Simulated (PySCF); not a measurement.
# C3H3AlF3N: NMR shifts at several levels of theory, part 2 of 2

PySCF 2.14.0. Atoms count from 0. Earlier steps stand in the parts before.

### 7 NMR shieldings: PBE0/cc-pVDZ

What the job is given:

```
{"job": {"kind": "nmr", "xc": "PBE0", "basis": "cc-pVDZ", "pop": true}, "charge": 0, "multiplicity": 1}
F     -1.396106     0.961889     2.318842
C     -0.169297     0.435472     1.690264
F      0.301883    -0.424768     2.575644
C     -0.664745    -0.164884     0.412368
C      0.060308     0.220012    -0.768252
N      0.614997     0.538737    -1.734798
Al    -2.517898     0.620533     0.689771
F     -2.726896     2.152604     0.078083
H      0.481392     1.317304     1.605834
H     -0.714558    -1.260544     0.519002
H     -3.746769    -0.273124     1.081441
```

Method: GIAO PBE0/cc-pVDZ NMR shielding, non-relativistic, gas phase.

Standard output:

```text
coarse grid: 11064 points
cycle   1  E = -712.1167513289  dE =  1.064e+00  |g| = 9.702e-01  |ddm| = 6.157e+00
cycle   2  E = -711.6817348416  dE =  4.350e-01  |g| = 1.796e+00  |ddm| = 3.765e+00
cycle   3  E = -712.2868579311  dE = -6.051e-01  |g| = 2.612e-01  |ddm| = 2.490e+00
cycle   4  E = -712.2997940373  dE = -1.294e-02  |g| = 1.038e-01  |ddm| = 4.188e-01
cycle   5  E = -712.3019038740  dE = -2.110e-03  |g| = 3.133e-02  |ddm| = 1.573e-01
cycle   6  E = -712.3020981008  dE = -1.942e-04  |g| = 4.495e-03  |ddm| = 4.764e-02
cycle   7  E = -712.3021015584  dE = -3.458e-06  |g| = 1.914e-03  |ddm| = 9.225e-03
final grid: 107440 points
cycle   8  E = -712.3161666858  dE = -3.591e-05  |g| = 5.724e-03  |ddm| = 5.079e-02
cycle   9  E = -712.3161608584  dE =  5.827e-06  |g| = 8.277e-03  |ddm| = 2.013e-02
cycle  10  E = -712.3161736416  dE = -1.278e-05  |g| = 1.199e-03  |ddm| = 1.111e-02
cycle  11  E = -712.3161738513  dE = -2.097e-07  |g| = 6.758e-04  |ddm| = 2.274e-03
cycle  12  E = -712.3161739480  dE = -9.676e-08  |g| = 1.274e-04  |ddm| = 8.929e-04
cycle  13  E = -712.3161739513  dE = -3.287e-09  |g| = 3.042e-05  |ddm| = 2.097e-04
cycle  14  E = -712.3161739515  dE = -1.555e-10  |g| = 1.251e-05  |ddm| = 5.322e-05
converged SCF energy = -712.3161739515

GIAO shielding tensors (ppm)
atom      isotropic    diamagn.    paramagn.     s11        s22        s33       span
  0 F      249.803     472.355    -222.551    125.451    299.244    324.714    199.263
  1 C       61.941     247.959    -186.018     23.750     67.197     94.876     71.126
  2 F      281.663     467.598    -185.934    177.534    277.777    389.679    212.144
  3 C      170.802     248.123     -77.322    149.900    168.636    193.870     43.970
  4 C       88.608     261.738    -173.131    -14.323    -11.735    291.881    306.205
  5 N      -12.511     342.239    -354.750   -188.056   -131.133    281.656    469.713
  6 Al     493.454     795.350    -301.896    442.898    480.425    557.038    114.140
  7 F      336.435     468.873    -132.438    252.835    361.701    394.769    141.934
  8 H       24.700      29.331      -4.631     23.173     24.006     26.921      3.748
  9 H       29.220      30.362      -1.142     25.447     29.661     32.551      7.104
 10 H       26.926      27.766      -0.840     23.242     24.346     33.190      9.948
```

Wall time 15 s (1 thread of Arm Neoverse V1, shared host); peak memory 0.73 GiB.

In short: δ C1 134.8, C4 108.1, C3 26.0, F0 -48.9, H8 6.59, H10 4.36 ppm.

### 8 NMR shieldings: PBE0/cc-pVTZ

The job, as its differences from that of step 7:

```diff
@@ -1,2 +1,2 @@
-{"job": {"kind": "nmr", "xc": "PBE0", "basis": "cc-pVDZ", "pop": true}, "charge": 0, "multiplicity": 1}
+{"job": {"kind": "nmr", "xc": "PBE0", "basis": "cc-pVTZ", "pop": true}, "charge": 0, "multiplicity": 1}
 F     -1.396106     0.961889     2.318842
```

With the program's defaults for keys left out, this is: GIAO PBE0/cc-pVTZ NMR shielding, non-relativistic, gas phase.

Standard output:

```text
coarse grid: 11064 points
cycle   1  E = -712.3001853609  dE =  9.980e-01  |g| = 9.830e-01  |ddm| = 6.518e+00
cycle   2  E = -711.8850861342  dE =  4.151e-01  |g| = 1.829e+00  |ddm| = 3.201e+00
cycle   3  E = -712.4613377862  dE = -5.763e-01  |g| = 2.619e-01  |ddm| = 2.157e+00
cycle   4  E = -712.4732687313  dE = -1.193e-02  |g| = 1.122e-01  |ddm| = 4.072e-01
cycle   5  E = -712.4756577952  dE = -2.389e-03  |g| = 3.452e-02  |ddm| = 1.649e-01
cycle   6  E = -712.4758703552  dE = -2.126e-04  |g| = 4.783e-03  |ddm| = 4.692e-02
cycle   7  E = -712.4758736618  dE = -3.307e-06  |g| = 2.165e-03  |ddm| = 7.927e-03
final grid: 107440 points
cycle   8  E = -712.4805674812  dE = -8.512e-05  |g| = 5.266e-03  |ddm| = 7.714e-02
cycle   9  E = -712.4805645644  dE =  2.917e-06  |g| = 6.936e-03  |ddm| = 1.704e-02
cycle  10  E = -712.4805728714  dE = -8.307e-06  |g| = 9.636e-04  |ddm| = 8.577e-03
cycle  11  E = -712.4805729840  dE = -1.126e-07  |g| = 3.795e-04  |ddm| = 1.655e-03
cycle  12  E = -712.4805730004  dE = -1.643e-08  |g| = 2.254e-04  |ddm| = 6.743e-04
cycle  13  E = -712.4805730107  dE = -1.031e-08  |g| = 4.864e-05  |ddm| = 2.912e-04
cycle  14  E = -712.4805730112  dE = -4.607e-10  |g| = 1.446e-05  |ddm| = 7.188e-05
converged SCF energy = -712.4805730112

GIAO shielding tensors (ppm)
atom      isotropic    diamagn.    paramagn.     s11        s22        s33       span
  0 F      237.150     465.905    -228.755    107.318    289.610    314.522    207.204
  1 C       47.648     244.106    -196.457      9.516     54.186     79.242     69.726
  2 F      270.350     466.073    -195.723    158.945    271.900    380.206    221.261
  3 C      163.451     245.859     -82.407    143.577    159.552    187.224     43.647
  4 C       71.542     262.475    -190.933    -40.653    -36.876    292.157    332.809
  5 N      -35.391     338.568    -373.959   -222.426   -160.535    276.789    499.215
  6 Al     448.030     798.924    -350.894    378.460    438.205    527.426    148.966
  7 F      340.799     462.061    -121.261    266.997    354.825    400.575    133.578
  8 H       24.469      29.179      -4.710     23.251     23.841     26.315      3.064
  9 H       28.873      29.973      -1.100     24.992     29.488     32.138      7.146
 10 H       26.837      27.456      -0.618     23.170     24.526     32.815      9.645
```

Run time: 49 s. Hardware: 1 thread of Arm Neoverse V1, shared host; peak memory 1.1 GiB.

This run: δ C1 139.6, C4 115.7, C3 23.8, F0 -54.6, H8 6.82, H10 4.45 ppm.

### 9 Nuclear shieldings: PBE0/aug-cc-pVDZ

The job, as its differences from that of step 8:

```diff
@@ -1,2 +1,2 @@
-{"job": {"kind": "nmr", "xc": "PBE0", "basis": "cc-pVTZ", "pop": true}, "charge": 0, "multiplicity": 1}
+{"job": {"kind": "nmr", "xc": "PBE0", "basis": "aug-cc-pVDZ", "pop": true}, "charge": 0, "multiplicity": 1}
 F     -1.396106     0.961889     2.318842
```

Level: GIAO PBE0/aug-cc-pVDZ NMR shielding, non-relativistic, gas phase.

Standard output:

```text
coarse grid: 11064 points
cycle   1  E = -712.1803076237  dE =  1.030e+00  |g| = 9.042e-01  |ddm| = 9.180e+00
cycle   2  E = -711.7955963786  dE =  3.847e-01  |g| = 1.689e+00  |ddm| = 4.431e+00
cycle   3  E = -712.3296889646  dE = -5.341e-01  |g| = 2.475e-01  |ddm| = 3.006e+00
cycle   4  E = -712.3413616326  dE = -1.167e-02  |g| = 9.513e-02  |ddm| = 5.608e-01
cycle   5  E = -712.3431143165  dE = -1.753e-03  |g| = 3.004e-02  |ddm| = 2.092e-01
cycle   6  E = -712.3432941891  dE = -1.799e-04  |g| = 4.085e-03  |ddm| = 5.689e-02
cycle   7  E = -712.3432969593  dE = -2.770e-06  |g| = 1.800e-03  |ddm| = 1.186e-02
final grid: 107440 points
cycle   8  E = -712.3573711555  dE = -4.083e-05  |g| = 5.661e-03  |ddm| = 1.485e-01
cycle   9  E = -712.3573660198  dE =  5.136e-06  |g| = 8.021e-03  |ddm| = 2.782e-02
cycle  10  E = -712.3573780565  dE = -1.204e-05  |g| = 1.104e-03  |ddm| = 1.347e-02
cycle  11  E = -712.3573782270  dE = -1.705e-07  |g| = 6.129e-04  |ddm| = 2.642e-03
cycle  12  E = -712.3573783025  dE = -7.556e-08  |g| = 1.681e-04  |ddm| = 1.254e-03
cycle  13  E = -712.3573783084  dE = -5.908e-09  |g| = 3.401e-05  |ddm| = 3.445e-04
cycle  14  E = -712.3573783086  dE = -2.042e-10  |g| = 1.468e-05  |ddm| = 8.489e-05
converged SCF energy = -712.3573783086

GIAO shielding tensors (ppm)
atom      isotropic    diamagn.    paramagn.     s11        s22        s33       span
  0 F      248.103     467.304    -219.201    119.104    295.622    329.584    210.480
  1 C       62.025     216.332    -154.306     24.675     67.426     93.976     69.300
  2 F      283.056     474.054    -190.998    177.027    283.570    388.570    211.543
  3 C      170.523     243.490     -72.967    149.604    168.504    193.462     43.858
  4 C       84.055     260.811    -176.756    -21.609    -17.577    291.353    312.962
  5 N      -10.389     320.618    -331.006   -184.127   -127.528    280.488    464.615
  6 Al     492.523     794.131    -301.608    438.511    480.466    558.592    120.081
  7 F      360.355     466.142    -105.787    296.909    380.298    403.858    106.948
  8 H       24.407      30.930      -6.523     23.156     23.795     26.270      3.114
  9 H       28.784      30.552      -1.768     24.923     29.431     31.997      7.074
 10 H       26.674      24.859       1.815     23.019     24.227     32.777      9.758
```

Run time: 32 s. Hardware: 1 thread of Arm Neoverse V1, shared host; peak memory 0.96 GiB.

In short: δ C1 133.1, C4 111.1, C3 24.6, F0 -54.0, H8 6.99, H10 4.72 ppm.

### 10 Shielding tensors: PBE0/IGLO-III

The job, as its differences from that of step 9:

```diff
@@ -1,2 +1,2 @@
-{"job": {"kind": "nmr", "xc": "PBE0", "basis": "aug-cc-pVDZ", "pop": true}, "charge": 0, "multiplicity": 1}
+{"job": {"kind": "nmr", "xc": "PBE0", "basis": "IGLO-III", "pop": true}, "charge": 0, "multiplicity": 1}
 F     -1.396106     0.961889     2.318842
```

Level: GIAO PBE0/IGLO-III NMR shielding, non-relativistic, gas phase.

Standard output:

```text
coarse grid: 11064 points
cycle   1  E = -712.3225035787  dE =  9.920e-01  |g| = 9.930e-01  |ddm| = 2.583e+00
cycle   2  E = -711.8959657482  dE =  4.265e-01  |g| = 1.853e+00  |ddm| = 1.206e+00
cycle   3  E = -712.4849974401  dE = -5.890e-01  |g| = 2.661e-01  |ddm| = 8.389e-01
cycle   4  E = -712.4968685475  dE = -1.187e-02  |g| = 1.204e-01  |ddm| = 1.434e-01
cycle   5  E = -712.4996126775  dE = -2.744e-03  |g| = 3.586e-02  |ddm| = 5.953e-02
cycle   6  E = -712.4998401070  dE = -2.274e-04  |g| = 5.092e-03  |ddm| = 1.738e-02
cycle   7  E = -712.4998435555  dE = -3.449e-06  |g| = 2.349e-03  |ddm| = 3.097e-03
final grid: 107440 points
cycle   8  E = -712.5125028426  dE = -1.127e-04  |g| = 5.094e-03  |ddm| = 5.472e-02
cycle   9  E = -712.5125011143  dE =  1.728e-06  |g| = 6.012e-03  |ddm| = 6.013e-03
cycle  10  E = -712.5125074323  dE = -6.318e-06  |g| = 1.133e-03  |ddm| = 2.899e-03
cycle  11  E = -712.5125075904  dE = -1.581e-07  |g| = 3.340e-04  |ddm| = 5.591e-04
cycle  12  E = -712.5125076087  dE = -1.829e-08  |g| = 8.397e-05  |ddm| = 2.039e-04
cycle  13  E = -712.5125076098  dE = -1.104e-09  |g| = 3.095e-05  |ddm| = 4.719e-05
cycle  14  E = -712.5125076099  dE = -1.351e-10  |g| = 7.343e-06  |ddm| = 1.458e-05
converged SCF energy = -712.5125076099

GIAO shielding tensors (ppm)
atom      isotropic    diamagn.    paramagn.     s11        s22        s33       span
  0 F      231.376     464.819    -233.443     95.226    283.403    315.498    220.272
  1 C       40.345     245.477    -205.132      0.294     47.811     72.929     72.635
  2 F      268.741     461.723    -192.982    154.944    270.258    381.023    226.079
  3 C      158.881     250.992     -92.112    138.462    154.894    183.286     44.824
  4 C       64.547     256.421    -191.874    -51.214    -47.381    292.236    343.449
  5 N      -44.116     341.667    -385.783   -235.565   -171.739    274.956    510.521
  6 Al     446.771     793.887    -347.116    377.302    435.465    527.545    150.244
  7 F      346.972     471.910    -124.938    282.014    355.456    403.447    121.433
  8 H       24.455      27.973      -3.518     23.247     23.889     26.229      2.982
  9 H       28.868      29.179      -0.311     24.914     29.539     32.150      7.236
 10 H       26.777      27.267      -0.490     23.179     24.421     32.731      9.552
```

Run time: 56 s. Hardware: 1 thread of Arm Neoverse V1, shared host; peak memory 1.2 GiB.

Key values: δ C1 143.4, C4 119.2, C3 24.9, F0 -56.7, H8 6.92, H10 4.60 ppm.

### 11 NMR shieldings: PBE0/pcSseg-0

The job, as its differences from that of step 10:

```diff
@@ -1,2 +1,2 @@
-{"job": {"kind": "nmr", "xc": "PBE0", "basis": "IGLO-III", "pop": true}, "charge": 0, "multiplicity": 1}
+{"job": {"kind": "nmr", "xc": "PBE0", "basis": "pcSseg-0", "pop": true}, "charge": 0, "multiplicity": 1}
 F     -1.396106     0.961889     2.318842
```

Level: GIAO PBE0/pcSseg-0 NMR shielding, non-relativistic, gas phase.

Standard output:

```text
coarse grid: 11064 points
cycle   1  E = -710.8306667084  dE =  9.731e-01  |g| = 9.065e-01  |ddm| = 3.809e+00
cycle   2  E = -710.4497559234  dE =  3.809e-01  |g| = 1.700e+00  |ddm| = 2.802e+00
cycle   3  E = -710.9913766645  dE = -5.416e-01  |g| = 2.533e-01  |ddm| = 1.858e+00
cycle   4  E = -711.0033887382  dE = -1.201e-02  |g| = 9.002e-02  |ddm| = 3.232e-01
cycle   5  E = -711.0049514785  dE = -1.563e-03  |g| = 2.874e-02  |ddm| = 1.124e-01
cycle   6  E = -711.0051085164  dE = -1.570e-04  |g| = 3.897e-03  |ddm| = 2.839e-02
cycle   7  E = -711.0051109296  dE = -2.413e-06  |g| = 1.664e-03  |ddm| = 6.268e-03
final grid: 107440 points
cycle   8  E = -710.9603611168  dE = -1.924e-05  |g| = 3.910e-03  |ddm| = 1.934e-02
cycle   9  E = -710.9603615026  dE = -3.858e-07  |g| = 3.698e-03  |ddm| = 7.646e-03
cycle  10  E = -710.9603639207  dE = -2.418e-06  |g| = 1.043e-03  |ddm| = 4.157e-03
cycle  11  E = -710.9603641178  dE = -1.971e-07  |g| = 2.873e-04  |ddm| = 1.196e-03
cycle  12  E = -710.9603641335  dE = -1.567e-08  |g| = 9.593e-05  |ddm| = 3.745e-04
cycle  13  E = -710.9603641352  dE = -1.654e-09  |g| = 2.274e-05  |ddm| = 1.141e-04
cycle  14  E = -710.9603641353  dE = -1.082e-10  |g| = 3.847e-06  |ddm| = 3.293e-05
converged SCF energy = -710.9603641353

GIAO shielding tensors (ppm)
atom      isotropic    diamagn.    paramagn.     s11        s22        s33       span
  0 F      269.123     475.448    -206.325    130.121    306.551    370.696    240.575
  1 C       43.049     252.190    -209.142      1.866     46.078     81.201     79.335
  2 F      270.301     470.436    -200.135    153.828    234.428    422.646    268.817
  3 C      165.420     243.804     -78.384    141.540    162.501    192.220     50.680
  4 C       64.793     277.888    -213.095    -50.901    -49.336    294.616    345.517
  5 N      -53.774     319.973    -373.747   -254.337   -187.141    280.157    534.494
  6 Al     428.291     789.934    -361.643    369.643    411.451    503.779    134.137
  7 F      337.490     470.872    -133.382    239.197    371.916    401.358    162.161
  8 H       25.666      27.683      -2.017     23.908     24.864     28.227      4.319
  9 H       30.185      27.924       2.261     25.351     30.569     34.635      9.284
 10 H       27.394      27.501      -0.106     23.903     24.696     33.584      9.681
```

Run time: 7.9 s. Hardware: 1 thread of Arm Neoverse V1, shared host; peak memory 0.51 GiB.

This run: δ C1 150.5, C4 128.7, C3 28.1, F0 -90.8, H8 7.17, H10 5.44 ppm.

### 12 Side by side: NMR shifts

Shifts (ppm) of some atoms, chosen among heavy atoms and hydrogens apart, with basis size and wall time:

```
               run     C4    H8   H10     F0     F2      F7     N5  functions   time
       PBE0/6-31G*  103.3  6.86  5.07  -49.9  -86.3  -129.9  265.3        122   13 s
PBE0/6-311+G(2d,p)  116.6  6.89  4.67  -61.1  -96.0  -177.1  296.9        242   36 s
     PBE0/def2-SVP  107.5  6.40  4.27  -38.8  -74.3  -123.8  285.5        131   14 s
    PBE0/def2-TZVP  117.0  6.83  4.66  -53.9  -91.3  -160.9  303.1        272   45 s
      PBE0/cc-pVDZ  108.1  6.59  4.36  -48.9  -80.7  -135.5  285.6        131   15 s
      PBE0/cc-pVTZ  115.7  6.82  4.45  -54.6  -87.8  -158.2  302.2        286   49 s
  PBE0/aug-cc-pVDZ  111.1  6.99  4.72  -54.0  -88.9  -166.2  280.2        215   32 s
     PBE0/IGLO-III  119.2  6.92  4.60  -56.7  -94.1  -172.3  304.7        319   56 s
     PBE0/pcSseg-0  128.7  7.17  5.44  -90.8  -91.9  -159.1  319.8         82  7.9 s
```

### 13 Results

The summary covers parts 1 to 2.

```
                               quantity                     value
                            point group                        C1
   rotational constants (main isotopes)      1.79, 1.67, 0.98 GHz
   ¹³C shifts against TMS (PBE0/6-31G*)    131.0, 103.3, 23.7 ppm
    ¹H shifts against TMS (PBE0/6-31G*)      6.86, 5.07, 2.07 ppm
 ¹⁹F shifts against CFCl3 (PBE0/6-31G*)  -49.9, -86.3, -129.9 ppm
   ¹⁵N shifts against NH3 (PBE0/6-31G*)                 265.3 ppm
²⁷Al shifts against AlH4- (PBE0/6-31G*)                  48.7 ppm
               range of the shift of N5        265.3 to 319.8 ppm
```

In words: Single values in the summary come from the first sound run of each kind (PBE0/6-31G*), which need not be the best level. The start of the PBE0/def2-SVP relaxation was shaken at random by about 0.01 Å, so part of the energy gained, and of the first lengths quoted, undoes that. Over 45 steps the energy fell by 0.567 eV; of the close pairs, N5–Al6 changed most, 2.014 to 3.962 Å. No frequency check was run at this level, so the end point may be a saddle. The frame itself reshapes: N5···Al6 goes from 2.01 to 3.96 Å, F0···Al6 goes from 3.80 to 2.01 Å. The structure rearranged or came apart on optimisation; the results belong to the end geometry, not to the formula as drawn. Shifts at one fixed geometry are not the observed spectrum, which averages over the motion. At PBE0/6-31G*: Shielding is most anisotropic at N5 (span 464 ppm, paramagnetic term -348 ppm). Across the 9 runs the shift of N5 moves most, between 265.3 (PBE0/6-31G*) and 319.8 ppm (PBE0/pcSseg-0). The geometry optimisation behind these runs did not converge, so the values belong to an unrelaxed structure.
